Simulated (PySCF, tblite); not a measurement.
# C8H20N3P: changes of charge, part 3 of 3

tblite 0.8.0 and PySCF 2.14.0. Atoms count from 0.

## Step 12: Single point (C₈H₂₀N₃P): wB97X-D3(BJ)/ma-def2-SVP in water

Geometry: PBE0-D3(BJ)/def2-SVP.

Job settings and geometry (Å):

```
{"job": {"kind": "sp", "xc": "wB97X", "basis": "ma-def2-SVP", "d3": "d3bj", "grid": 2, "solvent": "water"}, "charge": 0, "multiplicity": 1}
C      1.488505     1.120971     1.767222
C      1.204617    -0.208741     1.081853
N      0.987922    -0.112647    -0.346036
C      2.153807     0.016768    -1.196611
C      2.962229    -1.264851    -1.339303
P     -0.553646    -0.030573    -1.091925
N     -1.440163    -1.158263    -0.111872
C     -1.512829    -2.534383    -0.514560
C     -2.597398    -0.592455     0.536387
C     -2.241744     0.864728     0.780371
N     -1.493942     1.237588    -0.394204
C     -1.178099     2.615025    -0.623558
H      0.635167     1.807858     1.662913
H      1.678395     0.974872     2.842201
H      2.372418     1.618963     1.338694
H      2.037177    -0.908396     1.277960
H      0.308374    -0.681100     1.514964
H      1.801406     0.334809    -2.192396
H      2.806639     0.833399    -0.833236
H      3.833548    -1.107954    -1.994239
H      3.339746    -1.623627    -0.369187
H      2.341342    -2.062875    -1.775170
H     -1.691125    -3.183859     0.360015
H     -0.554786    -2.844087    -0.959159
H     -2.315429    -2.738943    -1.254064
H     -2.818746    -1.125192     1.479163
H     -3.505298    -0.658932    -0.102050
H     -3.146081     1.489753     0.881030
H     -1.659648     0.979624     1.720820
H     -0.499700     3.051430     0.138760
H     -0.684532     2.722217    -1.602472
H     -2.094941     3.230863    -0.643136
```

What it wrote:

```text
final grid: 242008 points
cycle   1  E = -822.3494954543  dE = -7.153e-04  |g| = 1.269e-02  |ddm| = 7.896e-01
cycle   2  E = -822.3495847219  dE = -8.927e-05  |g| = 7.106e-03  |ddm| = 3.001e-01
cycle   3  E = -822.3496027919  dE = -1.807e-05  |g| = 3.022e-03  |ddm| = 7.781e-02
cycle   4  E = -822.3496087740  dE = -5.982e-06  |g| = 1.433e-03  |ddm| = 7.302e-02
cycle   5  E = -822.3496097433  dE = -9.693e-07  |g| = 2.925e-04  |ddm| = 2.519e-02
cycle   6  E = -822.3496097900  dE = -4.671e-08  |g| = 1.331e-04  |ddm| = 2.590e-03
cycle   7  E = -822.3496097975  dE = -7.463e-09  |g| = 4.040e-05  |ddm| = 9.679e-04
converged SCF energy = -822.3496097975
```

Run time: 1.9 min. Hardware: 1 thread of Arm Neoverse N1, shared host; peak memory 2.3 GiB.

## Step 13: Single point (C8H20N3P+ (doublet), CCN(CC)[P+]1N(C)CCN1C): wB97X-D3(BJ)/ma-def2-SVP in water

Geometry: PBE0-D3(BJ)/def2-SVP.

Job settings and geometry (Å):

```
{"job": {"kind": "sp", "xc": "wB97X", "basis": "ma-def2-SVP", "d3": "d3bj", "grid": 2, "solvent": "water"}, "charge": 1, "multiplicity": 2}
C      2.206543     1.267143     1.389895
C      1.351162     0.062027     1.057065
N      0.938668     0.005275    -0.354323
C      1.967057    -0.084244    -1.401796
C      2.821108    -1.331634    -1.302879
P     -0.648165     0.030336    -0.761059
N     -1.554405    -1.195924    -0.058023
C     -1.354279    -2.597254    -0.349952
C     -2.886412    -0.707868     0.274417
C     -2.707521     0.760086     0.674296
N     -1.527044     1.239176    -0.031358
C     -1.213611     2.646333    -0.084158
H      1.684902     2.208197     1.160630
H      2.445297     1.264542     2.463327
H      3.161859     1.261003     0.845438
H      1.883304    -0.872957     1.298500
H      0.436552     0.056290     1.668829
H      1.448333    -0.052247    -2.372976
H      2.594582     0.820742    -1.360602
H      3.533925    -1.359001    -2.139498
H      3.410046    -1.360987    -0.374503
H      2.207417    -2.244192    -1.352058
H     -1.613472    -3.192974     0.538144
H     -0.295821    -2.778273    -0.583641
H     -1.971821    -2.942986    -1.196675
H     -3.296624    -1.302606     1.104620
H     -3.575054    -0.816590    -0.584204
H     -3.593484     1.357886     0.411848
H     -2.537383     0.865369     1.761849
H     -1.128040     3.054199     0.936532
H     -0.253463     2.796560    -0.596448
H     -1.991205     3.211385    -0.622944
```

What it wrote:

```text
final grid: 242008 points
cycle   1  E = -822.1591635732  dE = -9.886e-04  |g| = 1.048e-02  |ddm| = 2.651e-01
cycle   2  E = -822.1592549696  dE = -9.140e-05  |g| = 5.781e-03  |ddm| = 9.352e-02
cycle   3  E = -822.1592742079  dE = -1.924e-05  |g| = 2.128e-03  |ddm| = 1.715e-02
cycle   4  E = -822.1592785326  dE = -4.325e-06  |g| = 9.226e-04  |ddm| = 1.492e-02
cycle   5  E = -822.1592793203  dE = -7.877e-07  |g| = 2.831e-04  |ddm| = 5.149e-03
cycle   6  E = -822.1592794661  dE = -1.458e-07  |g| = 1.528e-04  |ddm| = 1.137e-03
cycle   7  E = -822.1592795807  dE = -1.146e-07  |g| = 1.415e-04  |ddm| = 1.123e-03
cycle   8  E = -822.1592796617  dE = -8.096e-08  |g| = 7.516e-05  |ddm| = 1.117e-03
cycle   9  E = -822.1592797024  dE = -4.066e-08  |g| = 4.473e-05  |ddm| = 9.525e-04
cycle  10  E = -822.1592797132  dE = -1.085e-08  |g| = 2.273e-05  |ddm| = 4.965e-04
cycle  11  E = -822.1592797162  dE = -2.971e-09  |g| = 1.494e-05  |ddm| = 2.342e-04
converged SCF energy = -822.1592797162
```

Run time: 3.9 min. Hardware: 1 thread of Arm Neoverse N1, shared host; peak memory 2.3 GiB.

## Step 14: Changes of charge: wB97X-D3(BJ)/ma-def2-SVP

This step combines the energies above: geometries from PBE0-D3(BJ)/def2-SVP, zero-point and thermal terms from GFN2-xTB.

Job settings and geometry (Å):

```
{"job": {"kind": "rx", "dirs": [1], "geom": {"xc": "PBE0", "basis": "def2-SVP", "d3": "d3bj", "grid": 1}, "level": {"xc": "wB97X", "basis": "ma-def2-SVP", "d3": "d3bj", "solvents": ["water"]}}, "charge": 0, "multiplicity": 1}
C      1.488505     1.120971     1.767222
C      1.204617    -0.208741     1.081853
N      0.987922    -0.112647    -0.346036
C      2.153807     0.016768    -1.196611
C      2.962229    -1.264851    -1.339303
P     -0.553646    -0.030573    -1.091925
N     -1.440163    -1.158263    -0.111872
C     -1.512829    -2.534383    -0.514560
C     -2.597398    -0.592455     0.536387
C     -2.241744     0.864728     0.780371
N     -1.493942     1.237588    -0.394204
C     -1.178099     2.615025    -0.623558
H      0.635167     1.807858     1.662913
H      1.678395     0.974872     2.842201
H      2.372418     1.618963     1.338694
H      2.037177    -0.908396     1.277960
H      0.308374    -0.681100     1.514964
H      1.801406     0.334809    -2.192396
H      2.806639     0.833399    -0.833236
H      3.833548    -1.107954    -1.994239
H      3.339746    -1.623627    -0.369187
H      2.341342    -2.062875    -1.775170
H     -1.691125    -3.183859     0.360015
H     -0.554786    -2.844087    -0.959159
H     -2.315429    -2.738943    -1.254064
H     -2.818746    -1.125192     1.479163
H     -3.505298    -0.658932    -0.102050
H     -3.146081     1.489753     0.881030
H     -1.659648     0.979624     1.720820
H     -0.499700     3.051430     0.138760
H     -0.684532     2.722217    -1.602472
H     -2.094941     3.230863    -0.643136
```

Output (the driver's rows laid out field by field):

```text
ionisation and electron attachment, wB97X-D3(BJ)/ma-def2-SVP // PBE0-D3(BJ)/def2-SVP

row 1
  change                  oxidation
  charge                  1
  multiplicity            2
  vertical_ev             7.6941
  vertical_s2             0.763
  formula                 C8H20N3P
  smiles                  CCN(CC)[P+]1N(C)CCN1C
  kept                    yes
  pieces                  1
  point_group             C1
  adiabatic_electronic_ev 7.0063
  adiabatic_ev            6.9976
  free_energy_ev          6.9753
  s2                      0.757
  bonds_moved             2 5 1.715 1.638; 5 10 1.726 1.663; 5 6 1.737 1.679; 1 2 1.447 1.472
  spin_on                 5 P 0.471; 10 N 0.2; 6 N 0.199
  charge_moved            5 P 0.377
  vertical_back_ev        6.217
  relaxation_parent_ev    0.7894
  relaxation_ion_ev       0.6878
  reorganisation_ev       1.4772
  solution                solvent water, absolute_potential_v 5.1481, solvation_parent_kj -15.15, solvation_ion_kj -191.45
```

Wall time 84 min (1 thread of Arm Neoverse N1, shared host); peak memory 2.3 GiB.

Energy taken up on oxidation, or given off on reduction (eV; adiabatic with zero-point energy):

| change | product | vertical | adiabatic | free energy | reorganisation | ⟨S²⟩ |
| --- | --- | --- | --- | --- | --- | --- |
| oxidation (multiplicity 2) | CCN(CC)[P+]1N(C)CCN1C | 7.69 | 7.00 | 6.98 | 1.48 | 0.76 |

On oxidation to multiplicity 2 charge changes most on P5 (+0.38 e); the spin sits on P5 (0.47), N10 (0.20), N6 (0.20); the bond N2–P5 goes from 1.715 to 1.638 Å; the absolute potential is 5.15 V in water.

## Step 15: Single point (C₈H₂₀N₃P): r2SCAN-D3(BJ)/def2-SVP

Geometry: PBE0-D3(BJ)/def2-SVP.

The job, as its differences from that of step 14:

```diff
@@ -1,2 +1,2 @@
-{"job": {"kind": "rx", "dirs": [1], "geom": {"xc": "PBE0", "basis": "def2-SVP", "d3": "d3bj", "grid": 1}, "level": {"xc": "wB97X", "basis": "ma-def2-SVP", "d3": "d3bj", "solvents": ["water"]}}, "charge": 0, "multiplicity": 1}
+{"job": {"kind": "sp", "xc": "r2SCAN", "basis": "def2-SVP", "d3": "d3bj", "grid": 0}, "charge": 0, "multiplicity": 1}
 C      1.488505     1.120971     1.767222
```

What it wrote:

```text
final grid: 25904 points
cycle   1  E = -821.3691659504  dE =  8.948e-01  |g| = 6.065e-01  |ddm| = 5.770e+00
cycle   2  E = -821.2690854311  dE =  1.001e-01  |g| = 8.787e-01  |ddm| = 1.842e+00
cycle   3  E = -821.4695006176  dE = -2.004e-01  |g| = 1.254e-01  |ddm| = 1.215e+00
cycle   4  E = -821.4727043192  dE = -3.204e-03  |g| = 4.708e-02  |ddm| = 1.926e-01
cycle   5  E = -821.4731610745  dE = -4.568e-04  |g| = 1.558e-02  |ddm| = 6.109e-02
cycle   6  E = -821.4732052978  dE = -4.422e-05  |g| = 7.096e-03  |ddm| = 2.560e-02
cycle   7  E = -821.4732166890  dE = -1.139e-05  |g| = 1.277e-03  |ddm| = 9.354e-03
cycle   8  E = -821.4732170916  dE = -4.026e-07  |g| = 3.876e-04  |ddm| = 2.205e-03
cycle   9  E = -821.4732171244  dE = -3.282e-08  |g| = 1.757e-04  |ddm| = 6.874e-04
cycle  10  E = -821.4732171313  dE = -6.900e-09  |g| = 5.651e-05  |ddm| = 2.764e-04
converged SCF energy = -821.4732171313
```

Wall time 64 s (1 thread of Arm Neoverse N1, shared host); peak memory 0.81 GiB.

A normal end doesn't make this result sound: grid level 0 is too coarse.

## Step 16: Single point (C8H20N3P+ (doublet)): r2SCAN-D3(BJ)/def2-SVP

Geometry: PBE0-D3(BJ)/def2-SVP, that of another charge or spin state.

The job, as its differences from that of step 15:

```diff
@@ -1,2 +1,2 @@
-{"job": {"kind": "sp", "xc": "r2SCAN", "basis": "def2-SVP", "d3": "d3bj", "grid": 0}, "charge": 0, "multiplicity": 1}
+{"job": {"kind": "sp", "xc": "r2SCAN", "basis": "def2-SVP", "d3": "d3bj", "grid": 0}, "charge": 1, "multiplicity": 2}
 C      1.488505     1.120971     1.767222
```

What it wrote:

```text
final grid: 25904 points
cycle   1  E = -820.9860803813  dE =  1.807e-01  |g| = 6.745e-01  |ddm| = 1.481e+00
cycle   2  E = -819.4065210793  dE =  1.580e+00  |g| = 1.705e+00  |ddm| = 3.619e+00
cycle   3  E = -821.1648250888  dE = -1.758e+00  |g| = 2.952e-01  |ddm| = 3.360e+00
cycle   4  E = -821.1005671279  dE =  6.426e-02  |g| = 4.529e-01  |ddm| = 1.260e+00
cycle   5  E = -821.2141296210  dE = -1.136e-01  |g| = 6.083e-02  |ddm| = 8.377e-01
cycle   6  E = -821.2051841631  dE =  8.945e-03  |g| = 1.362e-01  |ddm| = 5.483e-01
cycle   7  E = -821.2149111289  dE = -9.727e-03  |g| = 5.352e-02  |ddm| = 5.661e-01
cycle   8  E = -821.2163407213  dE = -1.430e-03  |g| = 2.311e-02  |ddm| = 1.578e-01
cycle   9  E = -821.2165460434  dE = -2.053e-04  |g| = 1.398e-02  |ddm| = 6.014e-02
cycle  10  E = -821.2166513391  dE = -1.053e-04  |g| = 5.399e-03  |ddm| = 3.062e-02
cycle  11  E = -821.2166602249  dE = -8.886e-06  |g| = 3.956e-03  |ddm| = 7.047e-03
cycle  12  E = -821.2166638136  dE = -3.589e-06  |g| = 2.981e-03  |ddm| = 2.293e-03
cycle  13  E = -821.2166672779  dE = -3.464e-06  |g| = 1.755e-03  |ddm| = 2.914e-03
cycle  14  E = -821.2166688374  dE = -1.559e-06  |g| = 6.663e-04  |ddm| = 2.351e-03
cycle  15  E = -821.2166690234  dE = -1.859e-07  |g| = 3.530e-04  |ddm| = 6.143e-04
cycle  16  E = -821.2166690841  dE = -6.072e-08  |g| = 1.436e-04  |ddm| = 4.481e-04
cycle  17  E = -821.2166690959  dE = -1.182e-08  |g| = 3.625e-05  |ddm| = 2.345e-04
cycle  18  E = -821.2166690963  dE = -4.125e-10  |g| = 2.701e-05  |ddm| = 3.788e-05
converged SCF energy = -821.2166690963
```

Wall time 2.1 min (1 thread of Arm Neoverse N1, shared host); peak memory 0.81 GiB.

A normal end doesn't make this result sound: grid level 0 is too coarse.

## Step 17: Single point (C8H20N3P): r2SCAN-D3(BJ)/def2-SVP

Geometry: PBE0-D3(BJ)/def2-SVP, that of another charge or spin state.

Job settings and geometry (Å):

```
{"job": {"kind": "sp", "xc": "r2SCAN", "basis": "def2-SVP", "d3": "d3bj", "grid": 0}, "charge": 0, "multiplicity": 1}
C      2.206543     1.267143     1.389895
C      1.351162     0.062027     1.057065
N      0.938668     0.005275    -0.354323
C      1.967057    -0.084244    -1.401796
C      2.821108    -1.331634    -1.302879
P     -0.648165     0.030336    -0.761059
N     -1.554405    -1.195924    -0.058023
C     -1.354279    -2.597254    -0.349952
C     -2.886412    -0.707868     0.274417
C     -2.707521     0.760086     0.674296
N     -1.527044     1.239176    -0.031358
C     -1.213611     2.646333    -0.084158
H      1.684902     2.208197     1.160630
H      2.445297     1.264542     2.463327
H      3.161859     1.261003     0.845438
H      1.883304    -0.872957     1.298500
H      0.436552     0.056290     1.668829
H      1.448333    -0.052247    -2.372976
H      2.594582     0.820742    -1.360602
H      3.533925    -1.359001    -2.139498
H      3.410046    -1.360987    -0.374503
H      2.207417    -2.244192    -1.352058
H     -1.613472    -3.192974     0.538144
H     -0.295821    -2.778273    -0.583641
H     -1.971821    -2.942986    -1.196675
H     -3.296624    -1.302606     1.104620
H     -3.575054    -0.816590    -0.584204
H     -3.593484     1.357886     0.411848
H     -2.537383     0.865369     1.761849
H     -1.128040     3.054199     0.936532
H     -0.253463     2.796560    -0.596448
H     -1.991205     3.211385    -0.622944
```

What it wrote:

```text
final grid: 25904 points
cycle   1  E = -821.3436742948  dE =  1.023e+00  |g| = 5.868e-01  |ddm| = 5.875e+00
cycle   2  E = -821.2740068692  dE =  6.967e-02  |g| = 7.955e-01  |ddm| = 1.881e+00
cycle   3  E = -821.4392826486  dE = -1.653e-01  |g| = 1.066e-01  |ddm| = 1.153e+00
cycle   4  E = -821.4415239357  dE = -2.241e-03  |g| = 4.243e-02  |ddm| = 1.648e-01
cycle   5  E = -821.4419183153  dE = -3.944e-04  |g| = 8.274e-03  |ddm| = 4.694e-02
cycle   6  E = -821.4419322831  dE = -1.397e-05  |g| = 3.259e-03  |ddm| = 1.356e-02
cycle   7  E = -821.4419346946  dE = -2.411e-06  |g| = 9.147e-04  |ddm| = 5.001e-03
cycle   8  E = -821.4419348570  dE = -1.624e-07  |g| = 3.721e-04  |ddm| = 1.655e-03
cycle   9  E = -821.4419348909  dE = -3.383e-08  |g| = 8.074e-05  |ddm| = 6.321e-04
cycle  10  E = -821.4419348925  dE = -1.664e-09  |g| = 2.396e-05  |ddm| = 1.472e-04
converged SCF energy = -821.4419348925
```

It took 63 s on 1 thread of Arm Neoverse N1, shared host; peak memory 0.81 GiB.

The run ended normally, but its values are not to be used for the molecule: grid level 0 is too coarse.

## Step 18: Single point (C₈H₂₀N₃P+ (doublet), CCN(CC)[P+]1N(C)CCN1C): r2SCAN-D3(BJ)/def2-SVP

Geometry: PBE0-D3(BJ)/def2-SVP.

The job, as its differences from that of step 17:

```diff
@@ -1,2 +1,2 @@
-{"job": {"kind": "sp", "xc": "r2SCAN", "basis": "def2-SVP", "d3": "d3bj", "grid": 0}, "charge": 0, "multiplicity": 1}
+{"job": {"kind": "sp", "xc": "r2SCAN", "basis": "def2-SVP", "d3": "d3bj", "grid": 0}, "charge": 1, "multiplicity": 2}
 C      2.206543     1.267143     1.389895
```

What it wrote:

```text
final grid: 25904 points
cycle   1  E = -821.1430752175  dE =  3.982e-02  |g| = 3.822e-01  |ddm| = 1.166e+00
cycle   2  E = -821.0509414812  dE =  9.213e-02  |g| = 5.651e-01  |ddm| = 1.433e+00
cycle   3  E = -821.2298875435  dE = -1.789e-01  |g| = 4.665e-02  |ddm| = 8.561e-01
cycle   4  E = -821.2304214579  dE = -5.339e-04  |g| = 3.844e-02  |ddm| = 1.063e-01
cycle   5  E = -821.2309428905  dE = -5.214e-04  |g| = 2.090e-02  |ddm| = 7.239e-02
cycle   6  E = -821.2311484633  dE = -2.056e-04  |g| = 6.656e-03  |ddm| = 3.563e-02
cycle   7  E = -821.2311692171  dE = -2.075e-05  |g| = 2.049e-03  |ddm| = 1.041e-02
cycle   8  E = -821.2311712084  dE = -1.991e-06  |g| = 8.841e-04  |ddm| = 3.051e-03
cycle   9  E = -821.2311715360  dE = -3.277e-07  |g| = 4.989e-04  |ddm| = 1.577e-03
cycle  10  E = -821.2311716751  dE = -1.391e-07  |g| = 9.870e-05  |ddm| = 7.396e-04
cycle  11  E = -821.2311716808  dE = -5.710e-09  |g| = 5.594e-05  |ddm| = 1.878e-04
converged SCF energy = -821.2311716808
```

Run time: 79 s. Hardware: 1 thread of Arm Neoverse N1, shared host; peak memory 0.5 GiB.

It converged, yet the result is unsound: grid level 0 is too coarse.

## Step 19: Changes of charge: r2SCAN-D3(BJ)/def2-SVP

This step combines the energies above: geometries from PBE0-D3(BJ)/def2-SVP, zero-point and thermal terms from GFN2-xTB.

Job settings and geometry (Å):

```
{"job": {"kind": "rx", "dirs": [1], "geom": {"xc": "PBE0", "basis": "def2-SVP", "d3": "d3bj", "grid": 1}, "level": {"xc": "r2SCAN", "basis": "def2-SVP", "d3": "d3bj", "grid": 0}}, "charge": 0, "multiplicity": 1}
C      1.488505     1.120971     1.767222
C      1.204617    -0.208741     1.081853
N      0.987922    -0.112647    -0.346036
C      2.153807     0.016768    -1.196611
C      2.962229    -1.264851    -1.339303
P     -0.553646    -0.030573    -1.091925
N     -1.440163    -1.158263    -0.111872
C     -1.512829    -2.534383    -0.514560
C     -2.597398    -0.592455     0.536387
C     -2.241744     0.864728     0.780371
N     -1.493942     1.237588    -0.394204
C     -1.178099     2.615025    -0.623558
H      0.635167     1.807858     1.662913
H      1.678395     0.974872     2.842201
H      2.372418     1.618963     1.338694
H      2.037177    -0.908396     1.277960
H      0.308374    -0.681100     1.514964
H      1.801406     0.334809    -2.192396
H      2.806639     0.833399    -0.833236
H      3.833548    -1.107954    -1.994239
H      3.339746    -1.623627    -0.369187
H      2.341342    -2.062875    -1.775170
H     -1.691125    -3.183859     0.360015
H     -0.554786    -2.844087    -0.959159
H     -2.315429    -2.738943    -1.254064
H     -2.818746    -1.125192     1.479163
H     -3.505298    -0.658932    -0.102050
H     -3.146081     1.489753     0.881030
H     -1.659648     0.979624     1.720820
H     -0.499700     3.051430     0.138760
H     -0.684532     2.722217    -1.602472
H     -2.094941     3.230863    -0.643136
```

Output (the driver's rows laid out field by field):

```text
ionisation and electron attachment, r2SCAN-D3(BJ)/def2-SVP // PBE0-D3(BJ)/def2-SVP

row 1
  change                  oxidation
  charge                  1
  multiplicity            2
  vertical_ev             6.981
  vertical_s2             0.757
  formula                 C8H20N3P
  smiles                  CCN(CC)[P+]1N(C)CCN1C
  kept                    yes
  pieces                  1
  point_group             C1
  adiabatic_electronic_ev 6.5864
  adiabatic_ev            6.5776
  free_energy_ev          6.5553
  s2                      0.755
  bonds_moved             2 5 1.715 1.638; 5 10 1.726 1.663; 5 6 1.737 1.679; 1 2 1.447 1.472
  spin_on                 5 P 0.425; 10 N 0.216; 6 N 0.21
  charge_moved            5 P 0.348
  vertical_back_ev        5.7352
  relaxation_parent_ev    0.8512
  relaxation_ion_ev       0.3946
  reorganisation_ev       1.2458
```

Run time: 5.6 min. Hardware: 1 thread of Arm Neoverse N1, shared host; peak memory 0.5 GiB.

What is wrong: the input is at fault (the grid is far too coarse), so its values are no properties of the molecule.

## Step 20: Results

What follows sums up all 3 parts.

| quantity | value |
| --- | --- |
| strongest single infrared mode (GFN2-xTB) | 948 cm⁻¹, 133 km/mol |
| zero-point energy (GFN2-xTB) | 175.1 kcal/mol |
| point group | C1 |
| rotational constants (main isotopes) | 1.02, 0.68, 0.56 GHz |
| surface potential, least and greatest | -1.19 V and 0.58 V |
| ionisation energy (wB97X-D3(BJ)/ma-def2-SVP) | vertical 7.69 eV, adiabatic 7.00 eV |
| runs | 0 failed, 5 ended on unsound input |

**Reading.** All 90 modes are real, so the xTB geometry is a minimum. The strongest single mode, at 948 cm⁻¹, is spread over many atoms; the largest shares are those of N2. Unscaled tight-binding wavenumbers are off by several per cent, some by more. Its intensities can rank the bands wrongly. Over 13 steps the energy fell by 0.270 eV; of the close pairs, N2–P5 changed most, 1.682 to 1.715 Å (PBE0/def2-SVP). At wB97X-D3(BJ)/ma-def2-SVP, relaxation with the zero-point term after oxidation moves the energy taken up from 7.69 eV (vertical) to 7.00 eV (adiabatic, with zero-point energy).
